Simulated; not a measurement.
# Sc3Zn4: what a guessed cell relaxes into, part 3 of 3

Where does this trial cell of Sc3Zn4 go when cell and atoms are let free?

DFT PBE, scalar-relativistic, plane waves, PAW.

**4. Spin check on a coarse mesh**

File input.yaml:

```yaml
crystal:
  lattice:
    - [5.5274668049, 0.0, 0.0]
    - [0.0, 5.5274668049, 0.0]
    - [0.0, 0.0, 5.5274668049]
  atoms:
    - { symbol: Sc, position: [0.5, 0.5, 0.0], spin: 1.0 }
    - { symbol: Sc, position: [0.0, 0.5, 0.5], spin: 1.0 }
    - { symbol: Sc, position: [0.5, 0.0, 0.5], spin: 1.0 }
    - { symbol: Zn, position: [0.5, 0.5, 0.5] }
    - { symbol: Zn, position: [0.5, 0.0, 0.0] }
    - { symbol: Zn, position: [0.0, 0.5, 0.0] }
    - { symbol: Zn, position: [0.0, 0.0, 0.5] }
basis:
  ecutwfc: 420
kpoints:
  mp_grid: { grid: [4, 4, 4] }
hamiltonian:
  xc: pbe
scf:
  occupations: { method: gaussian, width: 0.1 }
  lower_state_search: "off"
output:
  forces: true
  stress: true
  eigenvalues: true
  populations: true
magnetization:
  spin_polarized: true
```

On the command line:

```sh
$ dft run input.yaml --threads 1 --pin off --max-ram 2048MiB --backend cpu --events-out ev --progress --plain --runs-dir out
```

Log, cut to the lines that bear on the results:

```text
[...]
SCF converged after 25 iterations
Magnetization: 0.0001 μB (40.5000 up, 40.5000 down)
Absolute magnetization: 0.0001 μB (∫|ρ↑−ρ↓|, with the PAW one-centre terms)
Spin contamination: 0.0000 ħ² per cell (⟨S²⟩ above its minimum at these occupations)
[...]
Free energy (F): -19681.681134 eV
[...]
E sigma→0 (E₀):  -19681.654748 eV
Entropy (-TS):   -0.052772 eV (-7.539 meV/atom)
Fermi energy:    7.123327 eV
[...]
        0.000000       0.000000       0.337799
  P = ⅓ Tr σ = 0.3378 GPa (3.378 kbar)
--- Band table (eV; the first three rows and the last of 20) ---
[...]
--- Löwdin populations: 7 sites ---
  site symbol       q [e]    m [muB]
     0     Sc     11.1855     0.0000
     1     Sc     11.1855     0.0000
     2     Sc     11.1855     0.0000
     3     Zn     11.2289    -0.0000
     4     Zn     11.3637    -0.0000
     5     Zn     11.3637    -0.0000
     6     Zn     11.3637    -0.0000
  spilling = 0.026214 (of n_electrons = 81.000000)
```

Wall time 45 s (1 thread of Arm Neoverse V1, shared host); peak memory 0.47 GiB.

Per atom:

```
atom  Löwdin electrons
 Sc1             11.19
 Sc2             11.19
 Sc3             11.19
 Zn4             11.23
 Zn5             11.36
 Zn6             11.36
 Zn7             11.36
```

The Löwdin counts miss 2.12 of the 81 electrons, which the atomic orbitals do not span, so they are no charges.

The same cell is solved with trial moments on Sc. The largest site moment that stays is 0.00 μB and the cell's total 0.00 μB. The workflow keeps spin only above 0.25 μB on a site, so the next run goes without spin.

**5. Final relaxation**

The end of the coarse run is made exact in the group found at a tolerance of 0.06 Å and reduced to its primitive cell.

File input.yaml:

```yaml
crystal:
  lattice:
    - [5.5274668049, 0.0, 0.0]
    - [0.0, 5.5274668049, 0.0]
    - [0.0, 0.0, 5.5274668049]
  atoms:
    - { symbol: Sc, position: [0.5, 0.5, 0.0] }
    - { symbol: Sc, position: [0.0, 0.5, 0.5] }
    - { symbol: Sc, position: [0.5, 0.0, 0.5] }
    - { symbol: Zn, position: [0.5, 0.5, 0.5] }
    - { symbol: Zn, position: [0.5, 0.0, 0.0] }
    - { symbol: Zn, position: [0.0, 0.5, 0.0] }
    - { symbol: Zn, position: [0.0, 0.0, 0.5] }
basis:
  ecutwfc: 420
kpoints:
  mp_grid: { grid: [8, 8, 8] }
hamiltonian:
  xc: pbe
scf:
  occupations: { method: gaussian, width: 0.1 }
output:
  forces: true
  stress: true
  eigenvalues: true
  write_density: true
  write_potential: true
  elf: true
  volumetric_format: npy
relax:
  adjacent_minimum: "off"
  f_tol: 0.01
  max_steps: 80
  cell: { stress_tol: 0.05 }
```

On the command line:

```sh
$ dft run input.yaml --threads 1 --pin off --max-ram 2048MiB --backend cpu --events-out ev --progress --plain --runs-dir out
```

Log:

```text
Warning: RAYON_NUM_THREADS=1 ignored (pool sized by the plan → 1); use --threads N
Engine: dft, aarch64-unknown-linux-gnu
Pseudopotentials: kind: paw
Pseudopotential: Sc, paw, valence charge 11, recommended cutoff 420 eV (normal), Sc.paw
Pseudopotential: Zn, paw, valence charge 12, recommended cutoff 420 eV (normal), Zn.paw
Functional definition: PBE
  parameter kappa = 0.804
  parameter beta = 0.06672455060314922
  exchange = pbe_x(kappa = kappa, mu = beta*pi^2/3)
  correlation = pbe_c(beta = beta)
Crystal: 7 atoms, lattice volume = 168.880 Å³
Basis set: ecut = 420 eV, 3287 PW (Γ), exchange–correlation on 80×80×80 points (8 copies of the dense FFT grid, shifted against one another)
Bands: 49, of which v1, the nominal top of the filled ones, is band 41 counted from 1 (40 counted from 0)
Symmetry: 48 space group operations
Space group: Pm-3m (ITA 221), of the structure as read, at distance tolerance 5.5e-5 Å
k-points: 35 of 512
Non-local potential: Sc, projectors of the file, l = 0: 3, l = 1: 2, l = 2: 3, l = 3: 1
Non-local potential: Zn, projectors of the file, l = 0: 2, l = 1: 2, l = 2: 3, l = 3: 1
PAW form: soft (Blöchl's): semilocal exchange-correlation on the pseudo side does not see the compensation charge
PAW one-centre angular grid: Sc, 590 points (default); XC on 64 Gauss nodes
PAW one-centre angular grid: Zn, 590 points (default); XC on 64 Gauss nodes
Initial density: superposition of atomic densities (neutral atoms: chi_scale 0, normalization atom), corrected by the library's trained network
Initial wavefunctions: pseudopotential atomic-orbital guess
Functional: x = pbe(κ = 0.804, μ = 0.2195149727645171), c = pbe(β = 0.06672455060314922)
SCF iter   1: F=—  HF=-19681.700627 eV  |F-HF|=—  |Δ(HF+E_count)|=         —  Δρ=4.49e-3  dr2=6.87e-2  ethr=1.77e-3  ⟨swp⟩=5.7  Hψ=6847  notcnv=0
preconditioner: auto → LDOS  [metal: Δε(μ)=0.015 eV  Ē_g=6.714 eV  σ=0.100 eV  W_gap=0.09  n_scr=32 (ndim 8)  ℏωp=21.6 eV  f_vac=0.027  D(μ)=9.72/eV (n_scr^D=92)  β→1.0]
SCF iter   2: F=—  HF=-19681.688601 eV  |F-HF|=—  |Δ(HF+E_count)|=   1.20e-2  Δρ=2.70e-3  dr2=1.38e-2  ethr=8.48e-5  ⟨swp⟩=2.7  Hψ=3265  notcnv=0  defer=5
SCF iter   3: F=—  HF=-19681.693060 eV  |F-HF|=—  |Δ(HF+E_count)|=   4.46e-3  Δρ=3.98e-3  dr2=2.01e-2  ethr=1.70e-5  ⟨swp⟩=2.0  Hψ=2680  notcnv=0  defer=8
SCF iter   4: F=—  HF=-19681.685415 eV  |F-HF|=—  |Δ(HF+E_count)|=   7.65e-3  Δρ=9.19e-4  dr2=1.93e-3  ethr=1.70e-5  ⟨swp⟩=2.0  Hψ=2741  notcnv=0  defer=6
SCF iter   5: F=—  HF=-19681.685089 eV  |F-HF|=—  |Δ(HF+E_count)|=   3.25e-4  Δρ=2.91e-4  dr2=2.08e-4  ethr=2.39e-6  ⟨swp⟩=2.0  Hψ=2824  notcnv=0  defer=34
SCF iter   6: F=—  HF=-19681.685114 eV  |F-HF|=—  |Δ(HF+E_count)|=   2.45e-5  Δρ=2.86e-4  dr2=8.13e-5  ethr=2.57e-7  ⟨swp⟩=2.0  Hψ=2709  notcnv=0  defer=34
SCF iter   7: F=—  HF=-19681.685009 eV  |F-HF|=—  |Δ(HF+E_count)|=   1.05e-4  Δρ=7.27e-5  dr2=7.02e-6  ethr=1.00e-7  ⟨swp⟩=2.0  Hψ=2572  notcnv=0  defer=34
SCF iter   8: F=—  HF=-19681.685015 eV  |F-HF|=—  |Δ(HF+E_count)|=   5.60e-6  Δρ=1.39e-5  dr2=2.42e-7  ethr=8.67e-9  ⟨swp⟩=2.0  Hψ=2688  notcnv=0  defer=34
SCF iter   9: F=-19681.685015 eV  HF=-19681.685015 eV  |F-HF|=5.16e-9  |Δ(HF+E_count)|=   3.20e-7  Δρ=2.99e-6  dr2=1.33e-8  ethr=1.23e-10  ⟨swp⟩=12.4  Hψ=11680  notcnv=0
SCF 1 converged in 9 iterations: F = -19681.685015 eV  dr2 = 1.33e-8
relax step   1: F+E_penalty+E_count = -19681.68501507 eV  Δ(F+E_penalty+E_count) = +0.000e0 eV  max|allowed force component| = 6.666e-29 eV/Å  Δτ_max = 0.0000 Å  P = +0.228 GPa  Ω = 168.880 Å³  (9 SCF iters, dr2 threshold 1.00e-7 eV, accepted)
Crystal: 7 atoms, lattice volume = 169.990 Å³
Initial density: handed on by an earlier stage of this run
Initial wavefunctions: those handed on with the density
iter 1 solved again at ethr=8.54e-7 eV; its pass at ethr=3.10e-3 eV (dr2=6.92e-4 eV) is discarded
SCF iter   1: F=—  HF=-19681.685627 eV  |F-HF|=—  |Δ(HF+E_count)|=         —  Δρ=5.72e-4  dr2=7.68e-4  ethr=8.54e-7  ⟨swp⟩=2.0  Hψ=7501  notcnv=0
preconditioner: auto → LDOS  [metal: Δε(μ)=0.003 eV  Ē_g=6.617 eV  σ=0.100 eV  W_gap=0.02  n_scr=32 (ndim 8)  ℏωp=21.5 eV  f_vac=0.027  D(μ)=10.26/eV (n_scr^D=92)  β→1.0]
SCF iter   2: F=—  HF=-19681.685669 eV  |F-HF|=—  |Δ(HF+E_count)|=   4.29e-5  Δρ=8.07e-4  dr2=5.96e-4  ethr=8.54e-7  ⟨swp⟩=2.0  Hψ=2725  notcnv=0
SCF iter   3: F=—  HF=-19681.685431 eV  |F-HF|=—  |Δ(HF+E_count)|=   2.39e-4  Δρ=2.13e-4  dr2=7.67e-5  ethr=7.36e-7  ⟨swp⟩=2.0  Hψ=2418  notcnv=0
SCF iter   4: F=—  HF=-19681.685337 eV  |F-HF|=—  |Δ(HF+E_count)|=   9.40e-5  Δρ=7.64e-5  dr2=1.60e-5  ethr=9.47e-8  ⟨swp⟩=2.0  Hψ=2701  notcnv=0
SCF iter   5: F=—  HF=-19681.685338 eV  |F-HF|=—  |Δ(HF+E_count)|=   1.61e-6  Δρ=9.50e-5  dr2=9.95e-6  ethr=1.98e-8  ⟨swp⟩=2.0  Hψ=2731  notcnv=0
SCF iter   6: F=—  HF=-19681.685334 eV  |F-HF|=—  |Δ(HF+E_count)|=   4.44e-6  Δρ=1.86e-5  dr2=5.57e-7  ethr=1.23e-8  ⟨swp⟩=2.0  Hψ=2683  notcnv=0
SCF iter   7: F=-19681.685334 eV  HF=-19681.685334 eV  |F-HF|=6.52e-8  |Δ(HF+E_count)|=   2.46e-7  Δρ=6.40e-6  dr2=8.63e-8  ethr=1.61e-10  ⟨swp⟩=6.3  Hψ=10798  notcnv=0
SCF 2 converged in 7 iterations: F = -19681.685334 eV  dr2 = 8.63e-8
relax step   2: F+E_penalty+E_count = -19681.68533405 eV  Δ(F+E_penalty+E_count) = -3.190e-4 eV  max|allowed force component| = 3.148e-29 eV/Å  Δτ_max = 0.0000 Å  P = -0.063 GPa  Ω = 169.990 Å³  energy of the carried Pulay correction = -2.489e-4 eV  (7 SCF iters, dr2 threshold 1.30e-7 eV, accepted)
Crystal: 7 atoms, lattice volume = 169.750 Å³
iter 1 solved again at ethr=3.54e-8 eV; its pass at ethr=3.10e-3 eV (dr2=2.87e-5 eV) is discarded
SCF iter   1: F=—  HF=-19681.685525 eV  |F-HF|=—  |Δ(HF+E_count)|=         —  Δρ=1.20e-4  dr2=3.33e-5  ethr=3.54e-8  ⟨swp⟩=2.0  Hψ=7442  notcnv=0
preconditioner: auto → LDOS  [metal: Δε(μ)=0.008 eV  Ē_g=6.598 eV  σ=0.100 eV  W_gap=0.04  n_scr=32 (ndim 8)  ℏωp=21.5 eV  f_vac=0.027  D(μ)=10.29/eV (n_scr^D=92)  β→1.0]
SCF iter   2: F=—  HF=-19681.685456 eV  |F-HF|=—  |Δ(HF+E_count)|=   6.92e-5  Δρ=1.69e-4  dr2=2.59e-5  ethr=3.54e-8  ⟨swp⟩=2.0  Hψ=2725  notcnv=0
SCF iter   3: F=—  HF=-19681.685439 eV  |F-HF|=—  |Δ(HF+E_count)|=   1.69e-5  Δρ=6.72e-5  dr2=6.24e-6  ethr=3.20e-8  ⟨swp⟩=2.0  Hψ=2555  notcnv=0
SCF iter   4: F=—  HF=-19681.685436 eV  |F-HF|=—  |Δ(HF+E_count)|=   3.47e-6  Δρ=2.07e-5  dr2=1.04e-6  ethr=7.70e-9  ⟨swp⟩=2.0  Hψ=2448  notcnv=0
SCF iter   5: F=—  HF=-19681.685436 eV  |F-HF|=—  |Δ(HF+E_count)|=   8.14e-8  Δρ=1.86e-5  dr2=4.20e-7  ethr=1.29e-9  ⟨swp⟩=2.0  Hψ=2725  notcnv=0
SCF iter   6: F=—  HF=-19681.685435 eV  |F-HF|=—  |Δ(HF+E_count)|=   1.74e-7  Δρ=4.00e-6  dr2=2.78e-8  ethr=5.18e-10  ⟨swp⟩=2.0  Hψ=2697  notcnv=0
SCF iter   7: F=-19681.685435 eV  HF=-19681.685435 eV  |F-HF|=2.95e-9  |Δ(HF+E_count)|=   9.16e-9  Δρ=1.32e-6  dr2=4.08e-9  ethr=1.21e-11  ⟨swp⟩=7.1  Hψ=9517  notcnv=0
SCF 3 converged in 7 iterations: F = -19681.685435 eV  dr2 = 4.08e-9
relax step   3: F+E_penalty+E_count = -19681.68543536 eV  Δ(F+E_penalty+E_count) = -1.013e-4 eV  max|allowed force component| = 5.395e-29 eV/Å  Δτ_max = 0.0000 Å  P = -0.001 GPa  Ω = 169.750 Å³  energy of the carried Pulay correction = -1.952e-4 eV  (7 SCF iters, dr2 threshold 9.80e-9 eV, accepted)
Initial wavefunctions: pseudopotential atomic-orbital guess (no wavefunctions were taken with the density)
iter 1 solved again at ethr=5.27e-8 eV; its pass at ethr=3.10e-3 eV (dr2=4.27e-5 eV) is discarded
SCF iter   1: F=—  HF=-19681.685709 eV  |F-HF|=—  |Δ(HF+E_count)|=         —  Δρ=7.26e-6  dr2=1.71e-8  ethr=5.27e-8  ⟨swp⟩=3.7  Hψ=11095  notcnv=0
preconditioner: auto → LDOS  [metal: Δε(μ)=0.008 eV  Ē_g=6.602 eV  σ=0.100 eV  W_gap=0.04  n_scr=32 (ndim 8)  ℏωp=21.5 eV  f_vac=0.027  D(μ)=10.28/eV (n_scr^D=92)  β→1.0]
SCF iter   2: F=—  HF=-19681.685631 eV  |F-HF|=—  |Δ(HF+E_count)|=   7.81e-5  Δρ=1.35e-5  dr2=1.73e-7  ethr=2.11e-11  ⟨swp⟩=3.1  Hψ=4139  notcnv=0
SCF iter   3: F=—  HF=-19681.685631 eV  |F-HF|=—  |Δ(HF+E_count)|=   5.88e-8  Δρ=9.40e-6  dr2=8.39e-8  ethr=2.11e-11  ⟨swp⟩=3.0  Hψ=3343  notcnv=0
SCF iter   4: F=—  HF=-19681.685631 eV  |F-HF|=—  |Δ(HF+E_count)|=   3.31e-8  Δρ=3.51e-6  dr2=1.16e-8  ethr=2.11e-11  ⟨swp⟩=2.0  Hψ=2698  notcnv=0
SCF iter   5: F=—  HF=-19681.685631 eV  |F-HF|=—  |Δ(HF+E_count)|=   4.81e-9  Δρ=8.79e-7  dr2=7.85e-10  ethr=1.43e-11  ⟨swp⟩=2.0  Hψ=2416  notcnv=0
SCF iter   6: F=-19681.685631 eV  HF=-19681.685631 eV  |F-HF|=1.82e-11  |Δ(HF+E_count)|=  3.20e-10  Δρ=1.22e-7  dr2=1.99e-11  ethr=1.00e-12  ⟨swp⟩=5.7  Hψ=8774  notcnv=0
SCF 4 converged in 6 iterations: F = -19681.685631 eV  dr2 = 1.99e-11
relax step   4: F+E_penalty+E_count = -19681.68563056 eV  Δ(F+E_penalty+E_count) = -1.952e-4 eV  max|allowed force component| = 6.297e-29 eV/Å  Δτ_max = 0.0000 Å  P = -0.001 GPa  Ω = 169.750 Å³  stress off target by 6.62e-4 GPa  SCF on the basis re-selected at this cell (its energy is not comparable with the rows above)  (6 SCF iters)
basis re-selected at this cell: Δ(F+E_penalty+E_count) = -1.952e-4 eV, ΔP = +0.000 GPa vs the last step (what re-selecting the basis moved, of the pressure what is left beyond the Pulay correction that the steps carried, after the strain that the cell walked since its last selection, with what the two solves' SCF thresholds leave and, on support functions, any second-order correction that the steps lacked; it is no measure of the basis error at this ecutwfc). This SCF's stress stands 6.62e-4 GPa from its target on what of the cell is left free (relax.cell.stress_tol is 5.00e-2 GPa) and its largest allowed force component is 6.30e-29 eV/Å (relax.f_tol is 1.00e-2 eV/Å): within both
SCF converged after 6 iterations
Free energy (F): -19681.685631 eV
Harris-Foulkes:  -19681.685631 eV  (|F-HF|=1.82e-11)
Internal energy: -19681.634234 eV  (E = F + TS)
E sigma→0 (E₀):  -19681.659932 eV
Entropy (-TS):   -0.051397 eV (-7.342 meV/atom)
Fermi energy:    7.046916 eV
--- Per-component energies (eV) ---
  E_band       = -562.306100
  E_kinetic    = 1300.162088
  E_local      = -10351.988856  (includes V_loc(G=0)·N_el)
  E_nonlocal   = 2683.527550
  E_hartree    = 4149.740682
  E_xc         = -860.442859
  E_vxc        = -592.482786  (∫ρ·V_xc dr)
  E_paw        = -10157.181087  (= ΣΔE_a)
  E_vpaw       = -1901.004081  (= ΣTr[D̂ρ^β])
  E_aug_tail   = -0.001442  (compensation charges beyond the density's cutoff)
  E_ewald      = -6445.450308
  E_smearing   = -0.051397  (= −TS)
  E_closure    = 0.000000  (closes the sum)
  Σ components = -19681.685631   (vs F -19681.685631, Δ=0.00e0)
--- Forces (eV/Å), atoms counted from 1 ---
  atom   1  Sc    -0.00000000     0.00000000    -0.00000000
  atom   2  Sc    -0.00000000     0.00000000    -0.00000000
  atom   3  Sc     0.00000000     0.00000000    -0.00000000
  atom   4  Zn    -0.00000000     0.00000000     0.00000000
  atom   5  Zn     0.00000000    -0.00000000     0.00000000
  atom   6  Zn    -0.00000000    -0.00000000     0.00000000
  atom   7  Zn    -0.00000000     0.00000000    -0.00000000
  max |Σ_I F_I| component: 1.48e-28 eV/Å
--- Stress (GPa, compression-positive) ---
       -0.000662      -0.000000       0.000000
       -0.000000      -0.000662      -0.000000
        0.000000      -0.000000      -0.000662
  P = ⅓ Tr σ = -0.0007 GPa (-0.007 kbar)
--- Band table (eV; the first three rows and the last of 35) ---
  k-point 0: bands = ["-42.9166", "-42.9112", "-42.9112", "-21.5592", "-21.5592", "-21.5592", "-21.5436", "-21.5436", "-21.5436", "-21.5032", "-21.5032", "-21.5032", "-0.1214", "-0.1214", "-0.0938", "-0.0938", "-0.0938", "-0.0930", "-0.0930", "-0.0465", "-0.0187", "0.0836", "0.0836", "0.0836", "0.1338", "0.1338", "0.1338", "0.1403", "0.1403", "0.2282", "0.2282", "0.2282", "0.5995", "3.3802", "3.7907", "3.7907", "6.0897", "6.0897", "6.0897", "7.4777", "7.4777", "7.4777", "8.7488", "8.7488", "8.7488", "9.0874", "9.0874", "9.3057", "9.5780"]
  k-point 1: bands = ["-42.9164", "-42.9114", "-42.9112", "-21.5585", "-21.5585", "-21.5584", "-21.5440", "-21.5438", "-21.5438", "-21.5048", "-21.5038", "-21.5038", "-0.1171", "-0.1147", "-0.0919", "-0.0912", "-0.0870", "-0.0841", "-0.0841", "-0.0438", "0.0031", "0.0819", "0.0893", "0.0893", "0.1269", "0.1269", "0.1338", "0.1402", "0.1433", "0.2226", "0.2226", "0.2283", "0.6618", "3.3363", "3.6726", "3.8505", "6.1238", "6.1238", "6.1581", "7.3925", "7.3925", "7.4976", "8.7092", "8.7092", "8.7170", "8.7893", "8.7988", "9.1227", "9.4192"]
  k-point 2: bands = ["-42.9159", "-42.9119", "-42.9112", "-21.5564", "-21.5564", "-21.5561", "-21.5448", "-21.5446", "-21.5446", "-21.5089", "-21.5052", "-21.5052", "-0.1090", "-0.0993", "-0.0871", "-0.0866", "-0.0770", "-0.0567", "-0.0567", "-0.0364", "0.0519", "0.0777", "0.1050", "0.1050", "0.1064", "0.1064", "0.1338", "0.1396", "0.1520", "0.2067", "0.2067", "0.2283", "0.8634", "2.9727", "3.6426", "4.0162", "6.2259", "6.2259", "6.3323", "7.1741", "7.1741", "7.5503", "8.0120", "8.1725", "8.6127", "8.6127", "8.6359", "9.1215", "9.2605"]
  k-point 34: bands = ["-42.9128", "-42.9128", "-42.9128", "-21.5678", "-21.5678", "-21.5678", "-21.5534", "-21.5300", "-21.5300", "-21.5300", "-21.4967", "-21.4967", "-0.0238", "-0.0238", "-0.0215", "-0.0006", "-0.0006", "-0.0006", "0.0038", "0.0038", "0.0038", "0.1025", "0.1025", "0.1314", "0.1314", "0.1314", "0.1897", "0.1897", "0.1897", "0.1953", "0.1953", "0.1953", "3.3557", "3.7870", "3.7870", "3.7870", "4.4620", "4.4620", "4.4620", "5.4240", "7.0821", "7.0821", "7.0821", "7.4490", "7.4490", "7.4490", "8.7030", "8.7030", "9.2696"]
--- Relaxed structure (3 steps of the walk, 3 accepted, 1 SCFs on fresh bases) ---
  F+E_penalty+E_count = -19681.68563056 eV   max|allowed force component| = 6.297e-29 eV/Å   (the final SCF, on the basis selected at the relaxed cell)
  cell:  # Å, volume = 169.7499 Å³
    - [5.536939963109049, -1.2839532962581572e-34, 6.419766481290785e-35]
    - [-6.419766481290786e-35, 5.536939963109049, 0.0]
    - [1.283953296258157e-34, 0.0, 5.536939963109049]
  atoms:
    - { symbol: Sc, position: [0.49999999999999994, 0.49999999999999994, 9.053990455437313e-48] }
    - { symbol: Sc, position: [1.761792950127922e-46, 0.49999999999999994, 0.49999999999999994] }
    - { symbol: Sc, position: [0.49999999999999994, 8.186411030541386e-47, 0.49999999999999994] }
    - { symbol: Zn, position: [0.49999999999999994, 0.49999999999999994, 0.49999999999999994] }
    - { symbol: Zn, position: [0.49999999999999994, -2.2182744349645682e-46, -3.319774227287764e-47] }
    - { symbol: Zn, position: [-8.326029577084827e-46, 0.49999999999999994, 5.130670663252462e-47] }
    - { symbol: Zn, position: [-8.167568039335236e-46, 1.3468010491037713e-46, 0.49999999999999994] }
```

It took 1.8 min on 1 thread of Arm Neoverse V1, shared host; peak memory 0.55 GiB.

The steps of the relaxation:

| step | energy from step 1 (eV/cell) | largest force component (eV/Å) | pressure (GPa) | volume (Å³) |
| --- | --- | --- | --- | --- |
| 1 | 0.0000 | 0.0000 | 0.23 | 168.88 |
| 2 | -0.0003 | 0.0000 | -0.06 | 169.99 |
| 3 | -0.0004 | 0.0000 | 0.00 | 169.75 |
| 4 | -0.0006 | 0.0000 | 0.00 | 169.75 |

Step 1 is the start. Step 4 repeats the geometry before it on a plane-wave basis chosen anew for that cell, so its energy need not be comparable with the rows above.

|  | before | after | change |
| --- | --- | --- | --- |
| a (Å) | 5.527 | 5.537 | +0.2 % |
| b (Å) | 5.527 | 5.537 | +0.2 % |
| c (Å) | 5.527 | 5.537 | +0.2 % |
| volume (Å³/atom) | 24.13 | 24.25 | +0.5 % |
| shortest distance (Å) | 2.764 | 2.768 | +0.2 % |
| space group (0.01 Å) | Pm-3m | Pm-3m | same |

Forces and stress were held to the start's 48 operations: a distortion of lower symmetry was not tested.

Density in a lattice plane of the grid's cell (edges 5.54 and 5.54 Å, at 0.500 of the third edge), which holds Sc and Zn.

Values in e/Å³, 12 rows by 12 columns:
```
 6.71  1.73  0.34  0.16  0.35  2.57  5.04  2.57  0.35  0.16  0.34  1.73
 0.51  0.34  0.18  0.12  0.13  0.34  0.64  0.34  0.13  0.12  0.18  0.34
 0.20  0.16  0.12  0.10  0.12  0.16  0.20  0.16  0.12  0.10  0.12  0.16
 0.66  0.35  0.13  0.12  0.18  0.34  0.51  0.34  0.18  0.12  0.13  0.35
 5.07  2.57  0.34  0.16  0.34  1.73  6.70  1.73  0.34  0.16  0.34  2.57
 7.38  5.04  0.64  0.20  0.51  6.70 45.44  6.70  0.51  0.20  0.64  5.04
 5.07  2.57  0.34  0.16  0.34  1.73  6.70  1.73  0.34  0.16  0.34  2.57
 0.66  0.35  0.13  0.12  0.18  0.34  0.51  0.34  0.18  0.12  0.13  0.35
 0.20  0.16  0.12  0.10  0.12  0.16  0.20  0.16  0.12  0.10  0.12  0.16
 0.51  0.34  0.18  0.12  0.13  0.34  0.64  0.34  0.13  0.12  0.18  0.34
 6.71  1.73  0.34  0.16  0.35  2.57  5.04  2.57  0.35  0.16  0.34  1.73
45.59  6.71  0.51  0.20  0.66  5.07  7.38  5.07  0.66  0.20  0.51  6.71
```
Columns run along the first of these edges and rows up along the second, over one cell in 12 and 12 even steps from the bottom left corner. Atoms in the plane (fractional): Sc at (0.50, 0.00), Sc at (0.00, 0.50), Zn at (0.50, 0.50), Zn at (1.00, 0.00).

ELF in the same plane.

Ten even steps from '0' (0.00) to '9' (0.74):
```
000234313896469831343200
012335412589998521453321
333355421135653112455333
444566542111111124566544
333455555433333455555433
211124565544444556542111
764112454333333345421146
999511343321012334311599
469831343200000234313896
038941343200000234314983
469831343200000234313896
999511343321012334311599
764112454333333345421146
211124565544444556542111
333455555433333455555433
444566542111111124566544
333355421135653112455333
012335412589998521453321
000234313896469831343200
000234314983038941343200
```
Columns run along the first of these edges and rows up along the second, over one cell in 24 and 20 even steps from the bottom left corner. Atoms in the plane (fractional): Sc at (0.50, 0.00), Sc at (0.00, 0.50), Zn at (0.50, 0.50), Zn at (1.00, 0.00).

Both are smooth fields of the valence electrons: close to the nuclei they are not physical.

Maxima of ELF outside the ion cores: 0.48 between the atoms, 1.7 Å from Zn; 0.46 beside Zn, off the lines to its neighbours, 1.5 Å from Zn.

**6. Results**

This closing draws on all 3 parts. Changes of volume or cell count from the first structure of part 1.

| quantity | value |
| --- | --- |
| symmetry at the end (tolerance 0.05 Å) | space group Pm-3m (No. 221) |
| conventional cell | a = 5.537 Å, b = 5.537 Å, c = 5.537 Å, α = 90.00°, β = 90.00°, γ = 90.00° |
| volume | 24.25 Å³/atom |
| energy over the elements | +0.27 eV/atom |
| gap on the mesh | none (metal) |

**Reading.** The space group Pm-3m (No. 221) is kept, and the volume per atom grows by 83.9 % from the first guess. The formation energy is positive, so the separate elements lie lower. No finished test with a distortion of lower symmetry is shown, so the end may be a saddle point. Other magnetic orders were not searched.
